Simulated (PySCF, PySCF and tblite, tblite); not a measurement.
# C5H7BrF2: a path driven as ring inversion, and NMR exchange, part 2 of 2

PySCF and tblite. Atoms count from 0. Earlier steps stand in the parts before.

## Step 7: Shieldings, saddle of leg 1: PBE0/pcSseg-1

Job settings and geometry (Å):

```
{"job": {"kind": "nmr", "xc": "PBE0", "basis": "pcSseg-1", "pop": false}, "charge": 0, "multiplicity": 1}
F      0.590845    -2.385390     0.441071
C      0.172467    -1.238764    -0.163304
F     -0.232330    -1.627844    -1.401809
C      1.285470    -0.197649    -0.241053
C      0.572117     1.160080    -0.229370
C     -0.863195     0.906702     0.264369
Br    -2.185011     1.389250    -1.122365
C     -0.962874    -0.575761     0.611776
H      1.920349    -0.326024     0.635861
H      1.889457    -0.347723    -1.134076
H      0.561800     1.590129    -1.230270
H      1.082966     1.864903     0.426341
H     -1.130018     1.538495     1.110607
H     -0.776360    -0.733583     1.675737
H     -1.925684    -1.016820     0.356485
```

Standard output:

```text
coarse grid: 61136 points
cycle   1  E = -2967.4699710759  dE = -1.547e-01  |g| = 9.718e-01  |ddm| = 3.474e+00
cycle   2  E = -2967.4051770419  dE =  6.479e-02  |g| = 1.049e+00  |ddm| = 1.037e+00
cycle   3  E = -2967.5613382870  dE = -1.562e-01  |g| = 2.106e-01  |ddm| = 6.834e-01
cycle   4  E = -2967.5673884320  dE = -6.050e-03  |g| = 5.649e-02  |ddm| = 1.426e-01
cycle   5  E = -2967.5679290818  dE = -5.406e-04  |g| = 1.326e-02  |ddm| = 5.338e-02
cycle   6  E = -2967.5679729160  dE = -4.383e-05  |g| = 3.676e-03  |ddm| = 1.598e-02
cycle   7  E = -2967.5679761626  dE = -3.247e-06  |g| = 9.824e-04  |ddm| = 3.742e-03
final grid: 129928 points
cycle   8  E = -2967.5679015854  dE =  7.923e-08  |g| = 1.270e-03  |ddm| = 2.641e-03
cycle   9  E = -2967.5679012528  dE =  3.325e-07  |g| = 1.758e-03  |ddm| = 2.270e-03
cycle  10  E = -2967.5679019309  dE = -6.780e-07  |g| = 1.253e-04  |ddm| = 1.381e-03
cycle  11  E = -2967.5679019348  dE = -3.921e-09  |g| = 1.923e-05  |ddm| = 1.263e-04
cycle  12  E = -2967.5679019348  dE = -5.093e-11  |g| = 5.653e-06  |ddm| = 1.426e-05
converged SCF energy = -2967.5679019348

GIAO shielding tensors (ppm)
atom      isotropic    diamagn.    paramagn.     s11        s22        s33       span
  0 F      287.770     471.667    -183.897    167.442    321.547    374.322    206.880
  1 C       49.311     241.155    -191.844     37.570     52.963     57.401     19.830
  2 F      281.146     473.457    -192.312    218.047    284.484    340.905    122.858
  3 C      147.799     248.981    -101.182    121.080    145.260    177.057     55.976
  4 C      148.493     245.576     -97.083    115.081    147.178    183.221     68.139
  5 C      128.084     245.017    -116.933     96.333    136.878    151.041     54.707
  6 Br    1939.420    3122.285   -1182.866   1079.089   1782.887   2956.283   1877.195
  7 C      134.969     248.195    -113.226    113.108    136.419    155.381     42.273
  8 H       29.610      29.754      -0.144     24.830     28.342     35.658     10.828
  9 H       29.135      28.719       0.416     25.497     27.148     34.761      9.264
 10 H       29.050      29.049       0.001     23.299     30.412     33.438     10.139
 11 H       28.999      29.073      -0.075     24.104     27.503     35.389     11.285
 12 H       27.125      29.296      -2.172     21.517     26.332     33.524     12.008
 13 H       29.091      29.780      -0.689     24.696     27.872     34.704     10.008
 14 H       28.994      28.974       0.019     24.564     29.502     32.915      8.351
```

It took 36 s on 1 thread of Arm Neoverse V1, shared host; peak memory 0.92 GiB.

In short: HOMO -7.97 eV, LUMO -0.41 eV; dipole 3.00 D.

Orbitals, density, ELF and potential are computed afterwards from the orbital file.

Frontier orbitals at PBE0/pcSseg-1, with the share of their density that lies nearest to each atom:

| orbital | energy (eV) | lies on |
| --- | --- | --- |
| HOMO | -7.97 | Br6 85 % |
| LUMO | -0.41 | Br6 42 %; C5 30 % |

ELF in a plane through or near 7 of the atoms.

Ten even steps from '0' (0.00) to '9' (1.00):
```
0000000000000000000000000000
0000000000000000000000000000
0000000000000000000000000000
0000000000000000000000000000
0000000000011000001000000000
0000000001343111233200000000
0000000003564565576310000000
0000000002418594156310000000
0000000014743781624200000000
0001111245587117986001000000
0002221352636226544356410000
0002332235589579637668720000
0002333112365338736778620000
0001232100168874203787410000
0000011000299995100332100000
0000000000299995000000000000
0000000000035640000000000000
0000000000000000000000000000
0000000000000000000000000000
0000000000000000000000000000
```
The map spans 9.9 Å across and 9.5 Å up, centred on the molecule. Atoms in the plane (x, y in Å): F0 (2.3, -1.0), C1 (1.1, -0.5), C3 (0.9, 0.9), C4 (-0.6, 1.2), C5 (-1.2, -0.2), C7 (-0.1, -1.2), H14 (-0.3, -2.2).

On the surface of density 0.002 e/bohr³ the electrostatic potential runs from -0.95 V near F2 to 1.27 V near H13.

## Step 8: Shieldings, end: PBE0/pcSseg-1

Job settings and geometry (Å):

```
{"job": {"kind": "nmr", "xc": "PBE0", "basis": "pcSseg-1", "pop": false}, "charge": 0, "multiplicity": 1}
F      0.652238    -1.966221     1.132863
C      0.286474    -1.254122     0.028748
F      0.255429    -2.172872    -0.974734
C      1.294712    -0.131893    -0.257594
C      0.447947     1.128574    -0.443232
C     -0.752428     0.869948     0.460729
Br    -2.259413     2.044281     0.052361
C     -1.084195    -0.598018     0.223434
H      1.957326    -0.040679     0.603620
H      1.893969    -0.372579    -1.133735
H      0.116128     1.212966    -1.479831
H      0.984596     2.037568    -0.177060
H     -0.507284     1.054474     1.508364
H     -1.631230    -1.058715     1.044910
H     -1.658471    -0.723424    -0.696339
```

Standard output:

```text
coarse grid: 61136 points
cycle   1  E = -2967.4728856129  dE = -1.369e-01  |g| = 9.769e-01  |ddm| = 3.497e+00
cycle   2  E = -2967.4051315143  dE =  6.775e-02  |g| = 1.063e+00  |ddm| = 1.007e+00
cycle   3  E = -2967.5651587571  dE = -1.600e-01  |g| = 2.067e-01  |ddm| = 6.685e-01
cycle   4  E = -2967.5709341470  dE = -5.775e-03  |g| = 5.778e-02  |ddm| = 1.380e-01
cycle   5  E = -2967.5714938287  dE = -5.597e-04  |g| = 1.281e-02  |ddm| = 5.654e-02
cycle   6  E = -2967.5715343571  dE = -4.053e-05  |g| = 3.623e-03  |ddm| = 1.621e-02
cycle   7  E = -2967.5715374850  dE = -3.128e-06  |g| = 9.267e-04  |ddm| = 3.732e-03
final grid: 129928 points
cycle   8  E = -2967.5715378390  dE =  2.848e-08  |g| = 1.160e-03  |ddm| = 2.615e-03
cycle   9  E = -2967.5715375624  dE =  2.765e-07  |g| = 1.589e-03  |ddm| = 2.116e-03
cycle  10  E = -2967.5715381371  dE = -5.746e-07  |g| = 1.126e-04  |ddm| = 1.292e-03
cycle  11  E = -2967.5715381403  dE = -3.225e-09  |g| = 1.800e-05  |ddm| = 1.228e-04
cycle  12  E = -2967.5715381403  dE = -5.366e-11  |g| = 5.982e-06  |ddm| = 1.400e-05
converged SCF energy = -2967.5715381403

GIAO shielding tensors (ppm)
atom      isotropic    diamagn.    paramagn.     s11        s22        s33       span
  0 F      271.183     473.121    -201.938    184.121    297.957    331.471    147.349
  1 C       50.581     242.536    -191.956     47.006     50.690     54.047      7.042
  2 F      273.881     472.389    -198.509    177.892    316.660    327.091    149.199
  3 C      145.324     249.521    -104.198    123.451    138.257    174.262     50.811
  4 C      146.432     247.012    -100.580    116.328    146.698    176.270     59.942
  5 C      128.995     245.100    -116.105     92.829    130.112    164.044     71.215
  6 Br    2148.750    3120.967    -972.217   1661.589   1784.749   2999.912   1338.323
  7 C      133.424     248.886    -115.462    107.053    126.685    166.535     59.483
  8 H       29.482      29.820      -0.337     25.137     28.482     34.828      9.691
  9 H       29.237      29.052       0.184     25.338     27.551     34.822      9.484
 10 H       29.585      29.730      -0.145     24.539     30.575     33.641      9.102
 11 H       29.308      29.246       0.063     24.397     28.144     35.384     10.987
 12 H       27.617      29.588      -1.971     22.011     28.114     32.725     10.715
 13 H       28.778      28.985      -0.207     24.656     28.577     33.101      8.445
 14 H       29.235      29.563      -0.329     24.123     31.384     32.198      8.075
```

It took 29 s on 1 thread of Arm Neoverse V1, shared host; peak memory 1 GiB.

This run: HOMO -8.10 eV, LUMO -0.28 eV; dipole 1.58 D.

## Step 9: Kinetics and line shapes

Job settings and geometry (Å):

```
{"job": {"smiles": "FC1(F)CCC(Br)C1", "charge": 0, "mult": 1, "motion": "ring", "what": "5-membered ring", "atoms": [1, 3, 4, 5, 7], "ring": [1, 3, 4, 5, 7], "study": "path", "level": {"kind": "nmr", "xc": "PBE0", "basis": "pcSseg-1"}, "fields": [100, 700, 900], "first": 1, "seed": 596, "kind": "path"}, "charge": 0, "multiplicity": 1}
F      0.887872    -1.869229     1.049501
C      0.236628    -1.240523     0.025933
F     -0.057411    -2.235408    -0.850967
C      1.119975    -0.162438    -0.602932
C      0.649151     1.128113     0.062196
C     -0.856369     0.932249     0.190584
Br    -1.729557     1.335324    -1.532636
C     -1.027013    -0.540528     0.548959
H      2.174265    -0.375726    -0.439004
H      0.922672    -0.142940    -1.676001
H      0.913439     2.014806    -0.511264
H      1.080377     1.216217     1.062248
H     -1.327362     1.604334     0.906146
H     -1.072771    -0.665506     1.632325
H     -1.918311    -0.990757     0.113000
```

Standard output:

```text
stationary points (kcal/mol above the start)
  n  kind          group   xTB      DFT    lowest mode
  0  minimum      C1       0.00     0.00      35.3
  1  saddle       C1       2.81     2.92     -60.0
  2  minimum      C1       0.20     0.76      42.2

GFN2-xTB energies: T/K, barrier G, reaction G (kcal/mol), k forward, k back (1/s)
 150.00     2.91     0.15   1.79e+08   2.91e+08
 200.00     3.01     0.11   2.16e+09   2.86e+09
 250.00     3.11     0.07   9.86e+09   1.14e+10
 298.15     3.23     0.03   2.66e+10   2.79e+10
 350.00     3.37    -0.02   5.73e+10    5.6e+10
 400.00     3.52    -0.06      1e+11   9.28e+10
 500.00     3.83    -0.15    2.2e+11   1.89e+11

PBE0/pcSseg-1 + D3(BJ) energies: T/K, barrier G, reaction G (kcal/mol), k forward, k back (1/s)
 150.00     3.03     0.71   1.21e+08   1.31e+09
 200.00     3.12     0.67   1.62e+09   8.84e+09
 250.00     3.23     0.63   7.83e+09   2.81e+10
 298.15     3.35     0.59   2.19e+10   5.96e+10
 350.00     3.49     0.55   4.86e+10   1.07e+11
 400.00     3.63     0.50   8.65e+10   1.63e+11
 500.00     3.95     0.42   1.96e+11   2.98e+11
```

Barriers by level (kcal/mol; entropies in cal/(mol K)). Zero-point and thermal terms come from xTB in every row. ΔG‡ leaves symmetry out; the rate counts one path; effective ΔG‡, where given, is the barrier that would give that rate by Eyring's equation alone:

| level | ΔE‡ | with zero-point | ΔH‡ | ΔS‡ | ΔG‡ (298 K) | ΔE of reaction | k at 298 K (1/s) | effective ΔG‡ |
| --- | --- | --- | --- | --- | --- | --- | --- | --- |
| GFN2-xTB | 2.81 | 2.76 | 2.34 | -3.0 | 3.23 | 0.20 | 2.7e+10 | 3.23 |
| PBE0/pcSseg-1 + D3(BJ) | 2.92 | 2.88 | 2.45 | -3.0 | 3.35 | 0.76 | 2.2e+10 | 3.35 |

Sites that the driver pairs across this motion, and where their lines would merge (no couplings; faster rotations or exchange between molecules can average them sooner):

| nucleus | sites: shielding (ppm) | proton frequency (MHz) | spread (Hz) | coalescence (K) | lines at 298 K |
| --- | --- | --- | --- | --- | --- |
| 19F | F0: 275.1; F0 (end): 271.2 | 900 | 3312 | not given | – |
| 19F | F2: 276.6; F2 (end): 273.9 | 900 | 2268 | not given | – |
| 13C | C5: 123.1; C5 (end): 129.0 | 900 | 1331 | not given | – |
| 13C | C3: 147.6; C3 (end): 145.3 | 900 | 522 | not given | – |
| 13C | C1: 48.4; C1 (end): 50.6 | 900 | 493 | not given | – |
| 1H | H12: 27.09; H12 (end): 27.62 | 900 | 473 | not given | – |
| 1H | H9: 28.75; H9 (end): 29.24 | 900 | 442 | not given | – |
| 1H | H14: 28.82; H14 (end): 29.23 | 900 | 372 | not given | – |

A dash: the driver gave no coalescence for this row (it judged the minor form too scarce).

Rows that set an atom against itself at the end compare its shielding in the two forms.

## Step 10: Summary of results

The summary covers parts 1 to 2.

| quantity | value |
| --- | --- |
| barrier (PBE0/pcSseg-1 + D3(BJ)) | ΔE‡ 2.9, ΔG‡(298 K) 3.4 kcal/mol |
| barrier (GFN2-xTB) | ΔE‡ 2.8 kcal/mol |
| rate at 298 K | 2.2e+10 s⁻¹ |
| end of the path | 0.8 kcal/mol from the start |

What this shows: The barrier is 2.9 kcal/mol at the DFT level (xTB: 2.8); with thermal terms and the count of paths the DFT value gives a rate of 2.2e+10 s⁻¹ at 298 K. An error of 1.4 kcal/mol changes that rate tenfold.
